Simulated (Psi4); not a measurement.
**SiF3 (trifluorosilyl): UMP2/cc-pCVTZ (density fitting, density fitting for correlation, sweep point 4)**

Aim: the vertical ionisation energy of SiF3 (trifluorosilyl) at UMP2/cc-pCVTZ (density fitting, density fitting for correlation, sweep point 4), from 2 runs. 

The calculation is run with Psi4 1.11.

**1. Starting point**

SiF3 has 4 atoms, charge 0, and is taken as a doublet. As SMILES, `F[Si](F)F`. Geometry: relaxed at GFN2-xTB.

Bond lengths: F1–Si2 1.590 Å, Si2–F3 1.590 Å, Si2–F4 1.590 Å. Angles: F1–Si2–F3 104.5°, F1–Si2–F4 104.3°, F3–Si2–F4 104.5°.

**2. The energy at UMP2/cc-pCVTZ (density fitting, density fitting for correlation, sweep point 4)**

File calc.in:

```
memory 1.6 GB

molecule m {
  0 2
  F      0.787890    -0.508980     1.119030
  Si    -0.325240     0.244050     0.268860
  F     -0.962750    -0.889100    -0.646850
  F      0.500100     1.154030    -0.741040
  symmetry c1
}

set basis cc-pCVTZ
set reference uhf
set puream true
set scf_type df
set num_frozen_docc 0
set maxiter 150

energy_value, wavefunction = energy('mp2', return_wfn=True)
```

Launch:

```
$ psi4 -i calc.in -o calc.out -n 1
```

calc.out:

```text
[...]
  Running in c1 symmetry.
[...]
  Nuclear repulsion =  176.933542927181890
[...]
  Multiplicity = 2
[...]
  Nalpha       = 21
  Nbeta        = 20
[...]
    Number of basis functions: 188
[...]
   @DF-UHF iter   1:  -587.45150697066765   -9.50537e-01   2.78899e-03 ADIIS/DIIS
[...]
   @DF-UHF iter  11:  -587.54587467477950   -2.30784e-11   8.72533e-09 DIIS
[...]
   @S^2 Observed:                7.519605451E-01
[...]
    Orbital Energies [Eh]
    ---------------------
    Alpha Occupied:
       1A    -68.915507     2A    -26.316876     3A    -26.316680
       4A    -26.316598     5A     -6.251131     6A     -4.361636
       7A     -4.354970     8A     -4.354968     9A     -1.642522
      10A     -1.612806    11A     -1.612558    12A     -0.835186
      13A     -0.753198    14A     -0.752970    15A     -0.729883
      16A     -0.701256    17A     -0.701115    18A     -0.668464
      19A     -0.668253    20A     -0.652074    21A     -0.444698
    Alpha Virtual:
      22A      0.133430    23A      0.133811    24A      0.216363
      25A      0.253019    26A      0.364372    27A      0.364576
[...]
  @DF-UHF Final Energy:  -587.54587467477950
   => Energetics <=
    Nuclear Repulsion Energy =            176.9335429271818896
    One-Electron Energy =               -1171.6833319215863867
    Two-Electron Energy =                 407.2039143196250279
    Total Energy =                       -587.5458746747794976
  UHF NO Occupations:
  HONO-2 :   19  A 1.9998576
  HONO-1 :   20  A 1.9993957
[...]
 Multipole Moments:
 ------------------------------------------------------------------------------------
     Multipole            Electronic (a.u.)      Nuclear  (a.u.)        Total (a.u.)
 ------------------------------------------------------------------------------------
 L = 1.  Multiply by 2.5417464519 to convert [e a0] to [Debye]
 Dipole X            :         -0.1474270           -0.4104166           -0.5578437
 Dipole Y            :          0.1088408            0.3079639            0.4168047
 Dipole Z            :          0.1208472            0.3392714            0.4601186
 Magnitude           :                                                    0.8346405
[...]
```

Wall time 4.8 s (1 thread of Intel Xeon Platinum 8488C (Sapphire Rapids), shared host); peak memory 0.45 GiB.

**3. The singlet cation**

File f3si.in:

```
memory 1.6 GB

molecule m {
  1 1
  F      0.787890    -0.508980     1.119030
  Si    -0.325240     0.244050     0.268860
  F     -0.962750    -0.889100    -0.646850
  F      0.500100     1.154030    -0.741040
  symmetry c1
}

set globals {
  reference rhf
  puream true
  scf_type df
  num_frozen_docc 0
}

energy_value = energy("mp2/cc-pCVTZ")
print_variables()
```

Launch:

```
$ psi4 f3si.in f3si.out -n 1
```

f3si.out:

```text
[...]
  Running in c1 symmetry.
[...]
  Nuclear repulsion =  176.933542927181890
[...]
  Multiplicity = 1
[...]
  Nalpha       = 20
  Nbeta        = 20
[...]
    Number of basis functions: 188
[...]
   @DF-RHF iter   1:  -586.99907746496331   -4.98107e-01   3.06047e-03 DIIS/ADIIS
[...]
   @DF-RHF iter  11:  -587.13096384982634   -9.32232e-12   5.34691e-09 DIIS
[...]
    Orbital Energies [Eh]
    ---------------------
    Doubly Occupied:
       1A    -69.297525     2A    -26.603243     3A    -26.602977
       4A    -26.602874     5A     -6.620652     6A     -4.730692
       7A     -4.727879     8A     -4.727872     9A     -1.909115
      10A     -1.877937    11A     -1.877649    12A     -1.091618
      13A     -1.010285    14A     -1.010071    15A     -0.982578
      16A     -0.954487    17A     -0.954382    18A     -0.933764
      19A     -0.933489    20A     -0.920040
[...]
  @DF-RHF Final Energy:  -587.13096384982634
   => Energetics <=
    Nuclear Repulsion Energy =            176.9335429271818896
    One-Electron Energy =               -1159.3907610134911010
    Two-Electron Energy =                 395.3262542364828391
    Total Energy =                       -587.1309638498264576
[...]
 Multipole Moments:
 ------------------------------------------------------------------------------------
     Multipole            Electronic (a.u.)      Nuclear  (a.u.)        Total (a.u.)
 ------------------------------------------------------------------------------------
 L = 1.  Multiply by 2.5417464519 to convert [e a0] to [Debye]
 Dipole X            :         -1.1003769           -0.4104166           -1.5107935
 Dipole Y            :          0.8251406            0.3079639            1.1331045
 Dipole Z            :          0.9093140            0.3392714            1.2485854
 Magnitude           :                                                    2.2639321
[...]
```

It took 3.9 s on 1 thread of Intel Xeon Platinum 8488C (Sapphire Rapids), shared host; peak memory 0.45 GiB.

**4. What came out**

At UMP2/cc-pCVTZ (density fitting, density fitting for correlation, sweep point 4):

| quantity | value |
| --- | --- |
| doublet SiF3: total energy | -588.88880 Eh |
| doublet SiF3: HOMO energy (Hartree–Fock orbitals) (highest over α and β) | -12.10 eV |
| doublet SiF3: LUMO energy (Hartree–Fock orbitals) (lowest over α and β) | 0.26 eV |
| doublet SiF3: correlation energy | -1342.9 mEh |
| doublet SiF3: ⟨S²⟩ of the reference determinant | 0.752 |
| singlet cation: total energy | -588.48699 Eh |
| singlet cation: HOMO energy (Hartree–Fock orbitals) | -25.04 eV |
| singlet cation: LUMO energy (Hartree–Fock orbitals) | -10.42 eV |
| singlet cation: HOMO–LUMO gap (Hartree–Fock orbitals) | 14.62 eV |
| singlet cation: correlation energy | -1356.0 mEh |
| vertical ionisation energy (to the singlet cation) | 10.934 eV |

The vertical ionisation energy comes to 10.93 eV (252 kcal/mol). 
